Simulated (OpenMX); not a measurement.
CuF:

```
Cu F
1.0
     2.47101    0.00000    0.00000
     0.00000    2.47101    0.00000
     0.00000    0.00000    3.41650
Cu F
1 1
Direct
  0.00000 0.00000 0.00000
  0.50000 0.50000 0.50000
```

The cell was built by a generator and needn't be a form met in nature.

Base run:

- Program: OpenMX 3.8.5
- Functional: PBE
- Potentials or basis: OpenMX 2013 PBE set, Cu6.0H-s3p2d2, F6.0-s2p2d1, grid cutoff 500 Ry
- k mesh: 9 × 9 × 7
- Occupations: fermi-dirac, width 0.05 eV
- Spin: no spin polarisation

Its results: band gap on the k mesh none (metal or under the smearing width); pressure 6.4 GPa; largest force 0.056 eV/Å.

Q: The run is repeated on the same cell with these changes: dispersion from none to D3(BJ). What comes out?

A: Band gap on the k mesh none (metal or under the smearing width); pressure 2.5 GPa; largest force 0.056 eV/Å.

Dispersion adds attraction, which lowers the pressure at fixed volume and, as a term added to the energy, leaves the levels alone.

Caveats: the basis of atomic orbitals isn't converged, which shifts pressures, moduli and gaps; the run has no spin polarisation; semilocal functionals often make such compounds metallic where correlation or magnetic order opens a gap, which also shifts bond lengths; pairwise dispersion overbinds metals, which lowers pressure and volume (some runs).

Wall time of the runs with 2 atoms in the input: PBE single point, 59 s; PBE+D3(BJ) single point, 62 s. They ran on one thread of Arm Neoverse V2. The times give a sense of scale, and aren't a controlled comparison. The hosts were shared with other jobs, which can slow a run.
